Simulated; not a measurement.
# Sn4Ir: the cost of one run

Method: DFT PBE, scalar-relativistic, plane waves, PAW.

### Step 1. Starting point

The structure is trigonal, space group R3m (No. 160). The conventional cell has a = 5.349 Å, b = 5.349 Å, c = 17.505 Å, α = 90.00°, β = 90.00°, γ = 120.00°. Sn (site symmetry m) is surrounded by 2 Sn at 2.22 Å. Around Sn (site symmetry 3m) lie 1 Ir at 2.28 Å. Ir (site symmetry 3m) has 1 Sn at 2.28 Å as nearest neighbours.

As a file:

```
CELL_PARAMETERS angstrom
2.67431 1.54401 5.83516
-2.67431 1.54401 5.83516
0.00000 -3.08803 5.83516
ATOMIC_POSITIONS crystal
Sn 0.15376 0.73909 0.15376
Sn 0.15376 0.15376 0.73909
Sn 0.73909 0.15376 0.15376
Sn 0.49485 0.49485 0.49485
Ir 0.62528 0.62528 0.62528
```

A structure generator made this guess: random cell by space group and Wyckoff sites (R3m, No. 160). Lengths come from tabulated atomic sizes and are only a guess.

### Step 2. The guess as it stands, on a coarse mesh

Input file input.yaml:

```yaml
crystal:
  lattice:
    - [2.67430917, 1.54401312, 5.83515727]
    - [-2.67430917, 1.54401312, 5.83515727]
    - [0.0, -3.08802624, 5.83515727]
  atoms:
    - { symbol: Sn, position: [0.15375547, 0.73909406, 0.15375547] }
    - { symbol: Sn, position: [0.15375547, 0.15375547, 0.73909406] }
    - { symbol: Sn, position: [0.73909406, 0.15375547, 0.15375547] }
    - { symbol: Sn, position: [0.49485357, 0.49485357, 0.49485357] }
    - { symbol: Ir, position: [0.62528245, 0.62528245, 0.62528245] }
basis:
  ecutwfc: 420
kpoints:
  mp_grid: { grid: [6, 6, 6] }
hamiltonian:
  xc: pbe
scf:
  occupations: { method: gaussian, width: 0.1 }
  lower_state_search: "off"
output:
  forces: true
  stress: true
  eigenvalues: true
```

The run is started by

```console
$ dft run input.yaml --threads 4 --pin off --max-ram 8192MiB --backend cpu --events-out ev --progress --plain --runs-dir out
```

**Question.** How long does this run take on 4 threads of Arm Neoverse V2, shared host, and how much memory does it need?

About 4.6 s, with a peak of 0.53 GiB.
